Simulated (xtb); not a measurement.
# GFN2-xTB run of C3H8AsB (SMILES B[AsH]CC=C)

Aim: the vertical ionisation energy of C3H8AsB at GFN2-xTB, from 2 runs. 

The calculation is run with xtb 6.7.1.

16 further runs of the same task are left out: 16 set aside as unsound or not needed.

## Step 1: Starting point

C3H8AsB: 13 atoms, total charge 0, spin state singlet. As SMILES, `B[AsH]CC=C`. Geometry: a GFN2-xTB relaxation, a rough one for these elements and not checked as a minimum. This is one conformer, not always the lowest.

Bond lengths: B1–As2 1.975 Å, As2–C3 2.021 Å, C3–C4 1.483 Å, C4–C5 1.323 Å, B1–H6 1.171 Å, B1–H7 1.173 Å, As2–H8 1.505 Å, C3–H9 1.094 Å, C3–H10 1.092 Å, C4–H11 1.085 Å, C5–H12 1.077 Å, C5–H13 1.079 Å. Some angles: B1–As2–C3 98.0°, As2–C3–C4 110.8°, C3–C4–C5 124.5°, B1–As2–H8 96.3°, C3–As2–H8 95.9°, As2–B1–H6 121.7°, As2–B1–H7 120.3°, As2–C3–H9 105.7°, As2–C3–H10 109.7°, C4–C3–H9 110.6°.

## Step 2: Energy and gradient at GFN2-xTB

Contents of .CHRG:

```
0
```

Contents of .UHF:

```
0
```

Contents of in.coord:

```
$coord angs
    -0.8357000     2.2713000     1.3575400  B
    -0.4184500     0.3510600     1.5602800  As
     0.6464200     0.1135900    -0.1406900  C
     0.8114200    -1.3240100    -0.4633100  C
     0.2243700    -1.9358100    -1.4782400  C
    -1.8750400     2.7105800     1.6690800  H
    -0.0017700     3.0255200     1.0244800  H
    -1.7185800    -0.1599600     1.0002700  H
     1.6175800     0.5798700     0.0502200  H
     0.1564500     0.6438700    -0.9593300  H
     1.4442800    -1.8850900     0.2158400  H
     0.3601400    -2.9870300    -1.6675300  H
    -0.4111200    -1.4038900    -2.1686300  H
$end
```

Launch:

```
$ xtb in.coord --gfn 2 --grad > in.out
```

Standard output:

```text
* xtb version 6.7.1
[...]
          :  # basis functions                  34          :
[...]
          :  # electrons                        28          :
[...]
          :  Hamiltonian                  GFN2-xTB          :
[...]
          :  net charge                          0          :
          :  unpaired electrons                  0          :
[...]
   *** convergence criteria satisfied after 15 iterations ***
[...]
         ::                     SUMMARY                     ::
         :::::::::::::::::::::::::::::::::::::::::::::::::::::
         :: total energy             -14.033445700208 Eh    ::
         :: gradient norm              0.000354637135 Eh/a0 ::
         :: HOMO-LUMO gap              2.662853790422 eV    ::
         ::.................................................::
         :: SCC energy               -14.228913071145 Eh    ::
         :: -> isotropic ES            0.017961001663 Eh    ::
         :: -> anisotropic ES          0.003126144060 Eh    ::
         :: -> anisotropic XC          0.006851811162 Eh    ::
         :: -> dispersion             -0.007966649622 Eh    ::
         :: repulsion energy           0.195467370937 Eh    ::
         :: add. restraining           0.000000000000 Eh    ::
         :: total charge               0.000000000000 e     ::
         :::::::::::::::::::::::::::::::::::::::::::::::::::::
[...]
        14        2.0000           -0.3688550             -10.0371 (HOMO)
        15                         -0.2709969              -7.3742 (LUMO)
[...]
     #   Z          covCN         q      C6AA      α(0)
     1   5 B        2.830     0.221    17.962     7.079
     2  33 As       2.895     0.029   213.410    26.772
     3   6 C        3.744    -0.085    22.195     6.721
     4   6 C        2.941    -0.024    28.609     8.772
     5   6 C        2.837    -0.099    30.473     9.046
     6   1 H        0.939    -0.096     5.404     3.635
     7   1 H        0.938    -0.101     5.593     3.698
     8   1 H        0.971    -0.027     3.571     2.953
     9   1 H        0.925     0.042     2.420     2.433
    10   1 H        0.925     0.036     2.504     2.475
    11   1 H        0.925     0.037     2.483     2.464
    12   1 H        0.926     0.034     2.532     2.489
    13   1 H        0.926     0.033     2.547     2.496
[...]
     #   Z sym  total        # sym  WBO       # sym  WBO       # sym  WBO
 ---------------------------------------------------------------------------
     1   5 B    3.183 --     2 As   1.146     6 H    0.970     7 H    0.969
     2  33 As   3.208 --     1 B    1.146     3 C    0.941     8 H    0.939
     3   6 C    3.990 --     4 C    1.056    10 H    0.960     9 H    0.945
                             2 As   0.941
     4   6 C    3.992 --     5 C    1.937     3 C    1.056    11 H    0.957
     5   6 C    3.991 --     4 C    1.937    12 H    0.977    13 H    0.974
     6   1 H    0.990 --     1 B    0.970
     7   1 H    0.990 --     1 B    0.969
     8   1 H    0.999 --     2 As   0.939
     9   1 H    0.998 --     3 C    0.945
    10   1 H    0.999 --     3 C    0.960
    11   1 H    0.999 --     4 C    0.957
    12   1 H    0.999 --     5 C    0.977
[...]
molecular dipole:
                 x           y           z       tot (Debye)
 q only:        0.113      -0.011       0.135
   full:        0.075       0.399      -0.333       1.334
molecular quadrupole (traceless):
[...]
          | TOTAL ENERGY              -14.033445700208 Eh   |
          | GRADIENT NORM               0.000354637135 Eh/α |
          | HOMO-LUMO GAP               2.662853790422 eV   |
           -------------------------------------------------
[...]
```

Standard error:

```text
normal termination of xtb
```

It took 0.047 s on 1 thread of Intel Xeon Platinum 8488C (Sapphire Rapids), shared host.

## Step 3: The doublet cation

Contents of input.xyz:

```xyz
13

B     -0.835700     2.271300     1.357540
As    -0.418450     0.351060     1.560280
C      0.646420     0.113590    -0.140690
C      0.811420    -1.324010    -0.463310
C      0.224370    -1.935810    -1.478240
H     -1.875040     2.710580     1.669080
H     -0.001770     3.025520     1.024480
H     -1.718580    -0.159960     1.000270
H      1.617580     0.579870     0.050220
H      0.156450     0.643870    -0.959330
H      1.444280    -1.885090     0.215840
H      0.360140    -2.987030    -1.667530
H     -0.411120    -1.403890    -2.168630
```

Launch:

```
$ xtb input.xyz --grad --json -c 1 --uhf 1 --gfn 2 > out.txt 2> xtb.err
```

Standard output:

```text
* xtb version 6.7.1
[...]
          :  # basis functions                  34          :
[...]
          :  # electrons                        27          :
[...]
          :  Hamiltonian                  GFN2-xTB          :
[...]
          :  net charge                          1          :
          :  unpaired electrons                  1          :
[...]
   *** convergence criteria satisfied after 23 iterations ***
[...]
         ::                     SUMMARY                     ::
         :::::::::::::::::::::::::::::::::::::::::::::::::::::
         :: total energy             -13.555906903208 Eh    ::
         :: gradient norm              0.041878174314 Eh/a0 ::
         :: HOMO-LUMO gap              2.738285230032 eV    ::
         ::.................................................::
         :: SCC energy               -13.751374274145 Eh    ::
         :: -> isotropic ES            0.097707664837 Eh    ::
         :: -> anisotropic ES         -0.008843911366 Eh    ::
         :: -> anisotropic XC          0.008988888879 Eh    ::
         :: -> dispersion             -0.006649114285 Eh    ::
         :: repulsion energy           0.195467370937 Eh    ::
         :: add. restraining           0.000000000000 Eh    ::
         :: total charge               1.000000000001 e     ::
         :::::::::::::::::::::::::::::::::::::::::::::::::::::
[...]
        14        1.1758           -0.5829515             -15.8629 (HOMO)
        15                         -0.4823214             -13.1246 (LUMO)
[...]
     #   Z          covCN         q      C6AA      α(0)
     1   5 B        2.830     0.239    17.702     7.027
     2  33 As       2.895     0.252   207.098    26.373
     3   6 C        3.744    -0.089    22.267     6.732
     4   6 C        2.941     0.003    27.950     8.671
     5   6 C        2.837    -0.053    29.298     8.870
     6   1 H        0.939     0.015     2.807     2.619
     7   1 H        0.938     0.010     2.886     2.656
     8   1 H        0.971     0.068     2.105     2.267
     9   1 H        0.925     0.121     1.606     1.982
    10   1 H        0.925     0.116     1.644     2.005
    11   1 H        0.925     0.104     1.745     2.065
    12   1 H        0.926     0.114     1.661     2.016
    13   1 H        0.926     0.098     1.801     2.098
[...]
     #   Z sym  total        # sym  WBO       # sym  WBO       # sym  WBO
 ---------------------------------------------------------------------------
     1   5 B    2.984 --     6 H    0.960     7 H    0.954     2 As   0.930
     2  33 As   3.046 --     1 B    0.930     8 H    0.915     3 C    0.894
     3   6 C    3.936 --     4 C    1.094     9 H    0.920    10 H    0.914
                             2 As   0.894
     4   6 C    3.895 --     5 C    1.758     3 C    1.094    11 H    0.940
     5   6 C    3.820 --     4 C    1.758    13 H    0.963    12 H    0.962
     6   1 H    0.988 --     1 B    0.960
     7   1 H    0.993 --     1 B    0.954
     8   1 H    0.991 --     2 As   0.915
     9   1 H    0.978 --     3 C    0.920
    10   1 H    0.977 --     3 C    0.914
    11   1 H    0.987 --     4 C    0.940
    12   1 H    0.985 --     5 C    0.962
[...]
molecular dipole:
                 x           y           z       tot (Debye)
 q only:       -0.285       0.470       0.800
   full:       -0.309       0.495       0.779       2.474
molecular quadrupole (traceless):
[...]
          | TOTAL ENERGY              -13.555906903208 Eh   |
          | GRADIENT NORM               0.041878174314 Eh/α |
          | HOMO-LUMO GAP               2.738285230032 eV   |
           -------------------------------------------------
[...]
```

Standard error:

```text
normal termination of xtb
```

It took 0.051 s on 1 thread of Intel Xeon Platinum 8488C (Sapphire Rapids), shared host.

## Step 4: Results

Level: GFN2-xTB.

| quantity | value |
| --- | --- |
| singlet C3H8AsB: total energy | -14.03345 Eh |
| singlet C3H8AsB: dipole moment | 1.33 D |
| singlet C3H8AsB: HOMO energy | -10.04 eV |
| singlet C3H8AsB: LUMO energy | -7.37 eV |
| singlet C3H8AsB: HOMO–LUMO gap | 2.66 eV |
| singlet C3H8AsB: dispersion energy | -20.92 kJ/mol |
| singlet C3H8AsB: largest force on an atom | 0.008 eV/Å |
| singlet C3H8AsB: mean polarisability (D4 model) | 81.0 bohr³ |
| doublet cation: total energy | -13.55591 Eh |
| doublet cation: HOMO energy (partly filled) | -15.86 eV |
| doublet cation: LUMO energy | -13.12 eV |
| doublet cation: dispersion energy | -17.46 kJ/mol |
| doublet cation: largest force on an atom | 1.078 eV/Å |
| doublet cation: mean polarisability (D4 model) | 75.4 bohr³ |
| vertical ionisation energy (to the doublet cation) | 12.994 eV |

**Reading.** Removing an electron at fixed nuclei costs 12.99 eV (1254 kJ/mol). No empirical shift is applied, and without it xTB methods put this difference several eV too high.
